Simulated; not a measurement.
# Si3Ge5: levels at named points

Aim: the gap, band edges and levels at named points of Si3Ge5.

Method: DFT PBEsol, scalar-relativistic, plane waves, PAW.

That is the level of the relaxation; later steps name their own.

## Step 1: The structure to begin with

The structure is triclinic, space group P1 (No. 1). Conventional cell: a = 6.476 Å, b = 7.845 Å, c = 7.845 Å, α = 120.00°, β = 90.00°, γ = 90.00°. Ge (site symmetry 1) has 3 Si at 2.41 Å and 1 Ge at 2.42 Å as nearest neighbours. Around Ge (site symmetry 1) lie 2 Ge at 2.41 to 2.42 Å and 2 Si at 2.41 Å. Ge (site symmetry 1) is surrounded by 3 Si at 2.41 to 2.42 Å and 1 Ge at 2.41 Å. Si (site symmetry 1) has 2 Si at 2.41 Å and 2 Ge at 2.41 to 2.42 Å as nearest neighbours. Around Ge (site symmetry 1) lie 3 Ge at 2.41 Å and 1 Si at 2.42 Å. Ge (site symmetry 1) is surrounded by 2 Si at 2.41 to 2.42 Å and 2 Ge at 2.41 Å. Ge (site symmetry 1) has 3 Ge at 2.41 to 2.42 Å and 1 Si at 2.41 Å as nearest neighbours. Si (site symmetry 1) is surrounded by 2 Ge at 2.41 Å and 2 Si at 2.41 to 2.42 Å. Only part of the 16 independent sites is listed.

As a file:

```cif
data_structure
_symmetry_space_group_name_H-M 'P1'
_symmetry_Int_Tables_number 1
_cell_length_a 6.4757
_cell_length_b 7.8453
_cell_length_c 7.8453
_cell_angle_alpha 120.000
_cell_angle_beta 90.000
_cell_angle_gamma 90.000
_cell_volume 345.18
loop_
_atom_site_label
_atom_site_type_symbol
_atom_site_symmetry_multiplicity
_atom_site_Wyckoff_symbol
_atom_site_fract_x
_atom_site_fract_y
_atom_site_fract_z
_atom_site_occupancy
Ge1 Ge 1 a 0.93710 0.16667 0.33333 1
Ge2 Ge 1 a 0.93710 0.66667 0.83333 1
Ge3 Ge 1 a 0.93710 0.16667 0.83333 1
Si1 Si 1 a 0.93710 0.66667 0.33333 1
Ge4 Ge 1 a 0.43710 0.83333 0.16667 1
Ge5 Ge 1 a 0.43710 0.33333 0.66667 1
Ge6 Ge 1 a 0.43710 0.83333 0.66667 1
Si2 Si 1 a 0.43710 0.33333 0.16667 1
Ge7 Ge 1 a 0.56290 0.16667 0.33333 1
Ge8 Ge 1 a 0.56290 0.66667 0.83333 1
Si3 Si 1 a 0.56290 0.16667 0.83333 1
Ge9 Ge 1 a 0.56290 0.66667 0.33333 1
Si4 Si 1 a 0.06290 0.83333 0.16667 1
Si5 Si 1 a 0.06290 0.33333 0.66667 1
Ge10 Ge 1 a 0.06290 0.83333 0.66667 1
Si6 Si 1 a 0.06290 0.33333 0.16667 1
```

(A quick probe on a coarse mesh, which set the mesh and smearing, is not shown.)

## Step 3: Relaxing cell and atoms

The input, input.yaml:

```yaml
crystal:
  lattice:
    - [0.0, 0.0, -6.47571064]
    - [-3.92267413, -6.7942709, 0.0]
    - [-3.92267413, 6.7942709, 0.0]
  atoms:
    - { symbol: Ge, position: [0.93709875, 0.16666666, 0.83333333] }
    - { symbol: Ge, position: [0.93709875, 0.16666666, 0.33333333] }
    - { symbol: Ge, position: [0.93709875, 0.66666666, 0.83333333] }
    - { symbol: Si, position: [0.93709875, 0.66666666, 0.33333333] }
    - { symbol: Ge, position: [0.43709875, 0.33333334, 0.16666667] }
    - { symbol: Ge, position: [0.43709875, 0.33333334, 0.66666667] }
    - { symbol: Ge, position: [0.43709875, 0.83333334, 0.16666667] }
    - { symbol: Si, position: [0.43709875, 0.83333334, 0.66666667] }
    - { symbol: Ge, position: [0.56290125, 0.16666666, 0.83333333] }
    - { symbol: Ge, position: [0.56290125, 0.16666666, 0.33333333] }
    - { symbol: Si, position: [0.56290125, 0.66666666, 0.83333333] }
    - { symbol: Ge, position: [0.56290125, 0.66666666, 0.33333333] }
    - { symbol: Si, position: [0.06290125, 0.33333334, 0.16666667] }
    - { symbol: Si, position: [0.06290125, 0.33333334, 0.66666667] }
    - { symbol: Ge, position: [0.06290125, 0.83333334, 0.16666667] }
    - { symbol: Si, position: [0.06290125, 0.83333334, 0.66666667] }
basis:
  ecutwfc: 420
kpoints:
  mp_grid: { grid: [6, 6, 6] }
hamiltonian:
  xc: pbesol
scf:
  occupations: { method: gaussian, width: 0.01 }
output:
  forces: true
  stress: true
  eigenvalues: true
  write_density: true
  write_potential: true
  elf: true
  volumetric_format: npy
relax:
  adjacent_minimum: "off"
  f_tol: 0.005
  max_steps: 80
  cell: { stress_tol: 0.05 }
```

Launch:

```sh
$ dft run input.yaml --threads 4 --pin off --max-ram 10240MiB --backend cpu --events-out ev --progress --plain --runs-dir out
```

The session goes on with these runs: band edges over the whole zone; levels with PBEsol.

Q: Predict the outcome of this session. Wanted: relaxed cell; volume; formation energy; gap, PBEsol.

The runs gave:

```
                                                               quantity                                                                      value
                                                           relaxed cell  a = 6.482 Å, b = 7.848 Å, c = 7.848 Å, α = 60.01°, β = 89.99°, γ = 89.99°
                                                   space group (0.01 Å)                                                                 P1 (No. 1)
                                                                 volume                                                              21.61 Å³/atom
formation energy (elements from runs with the same settings, not shown)                                                              +0.02 eV/atom
                                                            gap, PBEsol                                                          0.04 eV, indirect
```

What this shows: Relaxation left the volume within 0.5 % of the start. At PBEsol the gap is 0.04 eV, from (0.00, 0.00, 0.00) to (0.39, -0.01, 0.02).

Run times: 4 timed runs behind this (inputs of 16 atoms) needed 13 s to 10 min of wall time each, on 4 threads of Intel Xeon at 2.7 GHz. For example: PBEsol single point, 13 s; PBEsol cell relaxation, 10 min. This isn't a like-for-like benchmark. The hosts were shared, and the program was a development build.
